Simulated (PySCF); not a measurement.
# Changing the system itself: MgI

How does MgI answer to another spin, charge, distance or environment?

Computed with PySCF 2.14.0. Level: each script names its method and basis.

6 further runs of the same task are left out: 2 for a known fault of the program, 4 that didn't finish.

## (1) Where the work starts

MgI: 2 atoms, charge 0, spin multiplicity 2.

Bond lengths: Mg1–I2 2.478 Å.

## (2) The base run

input.py

```python
from pyscf import gto, scf, mcscf

mol = gto.M(
    atom='Mg 0 0 0; I 0 0 2.478',
    basis='lanl2dz',
    ecp={'Mg': 'lanl2dz', 'I': 'lanl2dz'},
    charge=0,
    spin=1,
    symmetry=True,
    verbose=3,
)
mf = scf.ROHF(mol)
mf.kernel()
mc = mcscf.CASSCF(mf, 8, 9)
mc.kernel()
mc.analyze()
mf.dip_moment()
print('orbital energies (hartree):', mf.mo_energy[..., max(0, mol.nelec[1]-3):mol.nelec[0]+3].round(4))
```

Started as:

```bash
> OMP_NUM_THREADS=1 python input.py
```

The log of this run is left out.

In short: E(SCF) = -11.996508 Eh, E(CAS) − E(SCF) = -0.02010 Eh, μ = 3.68 D (of the SCF density).

The bond length is a typed value, not an optimised one.

## (3) Bond 2.775 Å

Run 1 changes bond length: 2.478 Å → 2.775 Å.

input.py: that of step 2 with these lines changed.

```diff
@@ -3,3 +3,3 @@
 mol = gto.M(
-    atom='Mg 0 0 0; I 0 0 2.478',
+    atom='Mg 0 0 0; I 0 0 2.775',
     basis='lanl2dz',
```

Started as:

```bash
> OMP_NUM_THREADS=1 python input.py
```

The log of the run:

```text
converged SCF energy = -11.9995200757075
CASSCF energy = -12.0210930951831
CASCI E = -12.0210930951831  E(CI) = -14.6908159610858  S^2 = 0.7500000
Dipole moment(X, Y, Z, Debye):  0.00000,  0.00000, -5.10405
orbital energies (hartree): [-0.3894 -0.3437 -0.3437 -0.1546  0.0278  0.0278  0.0889]
```

Run time: 1 s. Hardware: 1 thread of Arm Neoverse V2, shared host.

This run: E(SCF) = -11.999520 Eh (-0.0820 eV from the base), E(CAS) − E(SCF) = -0.02157 Eh, μ = 5.10 D (of the SCF density).

## (4) Electric field -0.01 a.u.

Run 2 changes electric field: none → -0.01 a.u.; point-group symmetry: on → off.

input.py: that of step 2 with these lines changed.

```diff
@@ -8,3 +8,2 @@
     spin=1,
-    symmetry=True,
     verbose=3,
@@ -12,2 +11,7 @@
 mf = scf.ROHF(mol)
+field = -0.01  # electric field along z, atomic units
+h = mf.get_hcore() + field*mol.intor('int1e_r')[2]
+mf.get_hcore = lambda *args: h
+e_nuc = mol.energy_nuc() - field*mol.atom_charges() @ mol.atom_coords()[:, 2]
+mf.energy_nuc = lambda *args: e_nuc
 mf.kernel()
```

Started as:

```bash
> OMP_NUM_THREADS=1 python input.py
```

The log of the run:

```text
converged SCF energy = -12.0142867466929
CASSCF energy = -12.0321638842664
CASCI E = -12.0321638842664  E(CI) = -15.3496575344436  S^2 = 0.7500000
Dipole moment(X, Y, Z, Debye): -0.00000,  0.00000, -5.35125
orbital energies (hartree): [-0.4497 -0.3968 -0.3968 -0.1375  0.0356  0.0356  0.0936]
```

It took 1.2 s on 1 thread of Arm Neoverse V2, shared host.

Result: E(SCF) = -12.014287 Eh (-0.4838 eV from the base), E(CAS) − E(SCF) = -0.01788 Eh, μ = 5.35 D (of the SCF density).

## (5) Bond 2.651 Å

Run 3 changes bond length: 2.478 Å → 2.651 Å.

input.py: that of step 2 with these lines changed.

```diff
@@ -3,3 +3,3 @@
 mol = gto.M(
-    atom='Mg 0 0 0; I 0 0 2.478',
+    atom='Mg 0 0 0; I 0 0 2.651',
     basis='lanl2dz',
```

Started as:

```bash
> OMP_NUM_THREADS=1 python input.py
```

The log of the run:

```text
converged SCF energy = -12.0011193759642
CASSCF energy = -12.0220834649414
CASCI E = -12.0220834649414  E(CI) = -14.8166820891889  S^2 = 0.7500000
Dipole moment(X, Y, Z, Debye):  0.00000,  0.00000, -4.49573
orbital energies (hartree): [-0.4002 -0.3509 -0.3509 -0.1481  0.0319  0.0319  0.0949]
```

Run time: 0.97 s. Hardware: 1 thread of Arm Neoverse V2, shared host.

Outcome: E(SCF) = -12.001119 Eh (-0.1255 eV from the base), E(CAS) − E(SCF) = -0.02096 Eh, μ = 4.50 D (of the SCF density).

## (6) Bond 2.305 Å

Run 4 changes bond length: 2.478 Å → 2.305 Å.

input.py: that of step 2 with these lines changed.

```diff
@@ -3,3 +3,3 @@
 mol = gto.M(
-    atom='Mg 0 0 0; I 0 0 2.478',
+    atom='Mg 0 0 0; I 0 0 2.305',
     basis='lanl2dz',
```

Started as:

```bash
> OMP_NUM_THREADS=1 python input.py
```

The log of the run:

```text
converged SCF energy = -11.9786983428948
CASSCF energy = -11.9978984589724
CASCI E = -11.9978984589724  E(CI) = -15.2119899786600  S^2 = 0.7500000
Dipole moment(X, Y, Z, Debye):  0.00000,  0.00000, -2.91012
orbital energies (hartree): [-0.4272 -0.3733 -0.3733 -0.1303  0.0442  0.0442  0.1062]
```

Wall time 1 s (1 thread of Arm Neoverse V2, shared host).

Outcome: E(SCF) = -11.978698 Eh (+0.4846 eV from the base), E(CAS) − E(SCF) = -0.01920 Eh, μ = 2.91 D (of the SCF density).

## (7) Comparison

| run | E(SCF) (hartree) | from base (eV) | SCF dipole (D) | after the SCF |
| --- | --- | --- | --- | --- |
| base | -11.996508 | 0 | 3.68 | CASSCF correlation -0.547 eV |
| bond 2.775 Å | -11.999520 | -0.0820 | 5.10 | CASSCF correlation -0.587 eV |
| electric field -0.01 a.u. | -12.014287 | -0.4838 | 5.35 | CASSCF correlation -0.486 eV |
| bond 2.651 Å | -12.001119 | -0.1255 | 4.50 | CASSCF correlation -0.570 eV |
| bond 2.305 Å | -11.978698 | +0.4846 | 2.91 | CASSCF correlation -0.522 eV |

**Reading.** Of the runs whose energies can be compared, “bond 2.305 Å” moves the SCF energy most (+0.485 eV).
